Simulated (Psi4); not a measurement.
# CH3BF3Ge+ (SMILES [CH3][Ge+]([F])[B](F)F) at BHLYP/def2-SVP

What is the energy change on altering one bond length of CH3BF3Ge+ at BHLYP/def2-SVP? 

The results are computed with Psi4 1.11.

2 further runs of the same task are left out: 2 set aside as unsound or not needed.

## 1. The structure to begin with

CH3BF3Ge+: 9 atoms, total charge +1, spin state singlet. SMILES: `[CH3][Ge+]([F])[B](F)F`. Geometry: a GFN2-xTB relaxation, a rough one for these elements and not checked as a minimum.

Bond lengths: C1–Ge2 2.003 Å, Ge2–F3 1.729 Å, Ge2–B4 2.228 Å, B4–F5 1.274 Å, B4–F6 1.276 Å, C1–H7 1.092 Å, C1–H8 1.097 Å, C1–H9 1.097 Å. Some angles: C1–Ge2–F3 103.8°, C1–Ge2–B4 154.9°, F3–Ge2–B4 101.3°, Ge2–B4–F5 115.3°, Ge2–B4–F6 119.5°, F5–B4–F6 125.2°, Ge2–C1–H7 111.8°, Ge2–C1–H8 107.1°, Ge2–C1–H9 107.2°, H7–C1–H8 110.9°.

## 2. Energy and forces at BHLYP/def2-SVP

Input file input.dat:

```
memory 1600 MB

molecule geom {
  1 1
  C     -1.827570    -0.232630    -0.019740
  Ge     0.127990     0.202360    -0.000590
  F      0.165210     1.931220    -0.020140
  B      2.303130    -0.280720     0.029180
  F      3.084040     0.724700     0.087070
  F      2.676590    -1.500590    -0.012720
  H     -2.003290    -1.308940    -0.075000
  H     -2.263930     0.280640    -0.885140
  H     -2.262170     0.183950     0.897070
  symmetry c1
  no_reorient
  no_com
}

set puream true
set e_convergence 1e-09
set d_convergence 1e-08
set scf_type pk
set dft_radial_points 99
set dft_spherical_points 590

result, w = gradient('bhhlyp/def2-SVP', return_wfn=True)
oeprop(w, 'LOWDIN_CHARGES', 'WIBERG_LOWDIN_INDICES', 'MULLIKEN_CHARGES')
```

Run with:

```bash
$ psi4 -n 1 input.dat output.dat
```

output.dat (excerpt; [...] marks lines left out):

```text
[...]
  Running in c1 symmetry.
[...]
  Nuclear repulsion =  431.116058451647575
[...]
  Multiplicity = 1
[...]
  Nalpha       = 36
  Nbeta        = 36
[...]
    Number of basis functions: 117
[...]
   @RKS iter   1: -2439.38312795605361   -3.14331e+00   1.88015e-02 ADIIS/DIIS
[...]
   @RKS iter  12: -2440.42017584790256    0.00000e+00   8.64829e-09 DIIS
[...]
    Orbital Energies [Eh]
    ---------------------
    Doubly Occupied:
       1A   -401.493852     2A    -50.969746     3A    -45.341434
       4A    -45.338322     5A    -45.336744     6A    -25.546359
       7A    -25.545967     8A    -25.493601     9A    -10.828534
      10A     -7.457614    11A     -6.893939    12A     -4.999734
      13A     -4.991650    14A     -4.985574    15A     -1.695236
      16A     -1.687246    17A     -1.681427    18A     -1.679424
      19A     -1.675211    20A     -1.607702    21A     -1.583298
      22A     -1.487934    23A     -1.016112    24A     -0.895074
      25A     -0.857709    26A     -0.853042    27A     -0.807595
      28A     -0.796635    29A     -0.746335    30A     -0.740892
      31A     -0.716255    32A     -0.710311    33A     -0.696278
      34A     -0.686816    35A     -0.675094    36A     -0.588944
[...]
  @RKS Final Energy: -2440.42017584790256
   => Energetics <=
    Nuclear Repulsion Energy =            431.1160584516475751
    One-Electron Energy =               -4240.8283735939276085
    Two-Electron Energy =                1431.2212096641962944
    DFT Exchange-Correlation Energy =     -61.9290703698187670
    Empirical Dispersion Energy =           0.0000000000000000
    VV10 Nonlocal Energy =                  0.0000000000000000
    Total Energy =                      -2440.4201758479030104
[...]
 Multipole Moments:
 ------------------------------------------------------------------------------------
     Multipole            Electronic (a.u.)      Nuclear  (a.u.)        Total (a.u.)
 ------------------------------------------------------------------------------------
 L = 1.  Multiply by 2.5417464519 to convert [e a0] to [Debye]
 Dipole X            :        -97.2143642           97.2246706            0.0103064
 Dipole Y            :        -25.7881811           25.0006231           -0.7875580
 Dipole Z            :         -0.8061737            0.8190073            0.0128336
 Magnitude           :                                                    0.7877300
[...]
  -Total Gradient:
     Atom            X                  Y                   Z
    ------   -----------------  -----------------  -----------------
       1       -0.019159784072     0.003863759804    -0.000003442587
       2        0.011938875291    -0.022930833357     0.000430741755
       3       -0.000440556243     0.019322001990    -0.000246378278
       4        0.007681176991     0.002410858940    -0.000084749443
       5        0.005328488008    -0.002801253429     0.000012720597
       6        0.003665121446     0.002523180202     0.000235289421
       7       -0.001202451919    -0.001085154539    -0.000127427423
       8       -0.004032040032    -0.000634845856    -0.000452464881
       9       -0.003769725230    -0.000659528802     0.000221218228
[...]
  Mulliken Charges: (a.u.)
   Center  Symbol    Alpha    Beta     Spin     Total
       1     C     3.12771  3.12771  0.00000 -0.25542
       2    GE    15.58111 15.58111  0.00000  0.83778
       3     F     4.68224  4.68224  0.00000 -0.36447
       4     B     2.31624  2.31624  0.00000  0.36752
       5     F     4.50356  4.50356  0.00000 -0.00712
       6     F     4.50972  4.50972  0.00000 -0.01944
       7     H     0.43078  0.43078  0.00000  0.13844
       8     H     0.42407  0.42407  0.00000  0.15186
       9     H     0.42458  0.42458  0.00000  0.15084
   Total alpha = 36.00000, Total beta = 36.00000, Total charge =  1.00000
[...]
```

It took 25 s on 1 thread of Intel Xeon 6975P-C (Granite Rapids), shared host; peak memory 0.71 GiB.

## 3. The distorted shape at the same level

Input file calc.inp:

```
memory 1600 mb

molecule {
  1 1
  C     -2.79390905    -1.21557767     1.27102412
  Ge     0.90156377    -0.39356570     1.30721238
  F      0.97189937     2.87350621     1.27026823
  B      5.01198265    -1.30645460     1.36346952
  F      6.48768868     0.59351384     1.47286577
  F      5.71771977    -3.61167481     1.28429000
  H     -3.12597173    -3.24950879     1.16659786
  H     -4.27820767     0.53033274    -1.67267218
  H     -3.61518403    -0.42835556     3.00354393
  units bohr
  symmetry c1
  no_reorient
  no_com
}

set {
  reference            rks
  puream               true
  e_convergence        1e-09
  d_convergence        1e-08
  scf_type             pk
  dft_radial_points    99
  dft_spherical_points 590
}

e, wfn = gradient("bhhlyp/def2-SVP", return_wfn=True)
oeprop(wfn, "MAYER_INDICES", "QUADRUPOLE", "MULLIKEN_CHARGES")
print_variables()
```

Run with:

```bash
$ psi4 -n 1 calc.inp calc.out
```

calc.out (excerpt; [...] marks lines left out):

```text
[...]
  Running in c1 symmetry.
[...]
  Nuclear repulsion =  427.921126406757537
[...]
  Multiplicity = 1
[...]
  Nalpha       = 36
  Nbeta        = 36
[...]
    Number of basis functions: 117
[...]
   @RKS iter   1: -2439.15099421816058   -3.17038e+00   1.90007e-02 DIIS/ADIIS
[...]
   @RKS iter  14: -2440.28287528134479   -1.04592e-11   2.23929e-09 DIIS
[...]
  @RKS Final Energy: -2440.28287528134479
   => Energetics <=
    Nuclear Repulsion Energy =            427.9211264067575371
    One-Electron Energy =               -4234.8445825809540111
    Two-Electron Energy =                1428.4798073585436669
    DFT Exchange-Correlation Energy =     -61.8392264656920574
    Empirical Dispersion Energy =           0.0000000000000000
    VV10 Nonlocal Energy =                  0.0000000000000000
    Total Energy =                      -2440.2828752813447863
[...]
  -Total Gradient:
     Atom            X                  Y                   Z
    ------   -----------------  -----------------  -----------------
       1       -0.010051166531    -0.023121590204     0.042007475511
       2        0.021276255550    -0.024502643550     0.005094540906
       3       -0.001512911073     0.018513623252    -0.001289406867
       4        0.007803135779     0.002543549291     0.001544490818
       5        0.005292235665    -0.002817044949    -0.000325396880
       6        0.003547523731     0.002588191149    -0.000035946788
       7        0.004153498094    -0.002867350057     0.008711486788
       8       -0.033903309194     0.037397349001    -0.063741622857
       9        0.003397043913    -0.007723203539     0.008029047404
[...]
  Mulliken Charges: (a.u.)
   Center  Symbol    Alpha    Beta     Spin     Total
       1     C     3.16474  3.16474  0.00000 -0.32948
       2    GE    15.58260 15.58260  0.00000  0.83479
       3     F     4.68435  4.68435  0.00000 -0.36870
       4     B     2.31616  2.31616  0.00000  0.36768
       5     F     4.50369  4.50369  0.00000 -0.00737
       6     F     4.50995  4.50995  0.00000 -0.01990
       7     H     0.42607  0.42607  0.00000  0.14786
       8     H     0.39316  0.39316  0.00000  0.21367
       9     H     0.41927  0.41927  0.00000  0.16146
   Total alpha = 36.00000, Total beta = 36.00000, Total charge =  1.00000
[...]
```

Run time: 24 s. Hardware: 1 thread of Intel Xeon 6975P-C (Granite Rapids), shared host; peak memory 0.73 GiB.

## 4. Summary of results

Level: BHLYP/def2-SVP.

| quantity | value |
| --- | --- |
| first shape: total energy | -2440.42018 Eh |
| first shape: HOMO energy | -16.03 eV |
| first shape: LUMO energy | -8.26 eV |
| first shape: HOMO–LUMO gap | 7.77 eV |
| first shape: largest force on an atom | 1.330 eV/Å |
| distorted shape: total energy | -2440.28288 Eh |
| distorted shape: HOMO energy | -14.85 eV |
| distorted shape: LUMO energy | -8.25 eV |
| distorted shape: HOMO–LUMO gap | 6.60 eV |
| distorted shape: largest force on an atom | 4.181 eV/Å |
| energy change with the C1–H8 bond stretched from 1.097 to 1.974 Å | 3.736 eV |

**Reading.** With the C1–H8 bond stretched from 1.097 to 1.974 Å the energy rises by 3.74 eV (86 kcal/mol). The first shape isn't relaxed at this level, so the change isn't measured from a minimum. The largest force (first shape) is 1.33 eV/Å: the shape isn't a stationary point for this species at this level. Mulliken charges (first shape) run from -0.36 on F3 to +0.84 on Ge2. Mulliken charges (distorted shape) run from -0.37 on F3 to +0.83 on Ge2.
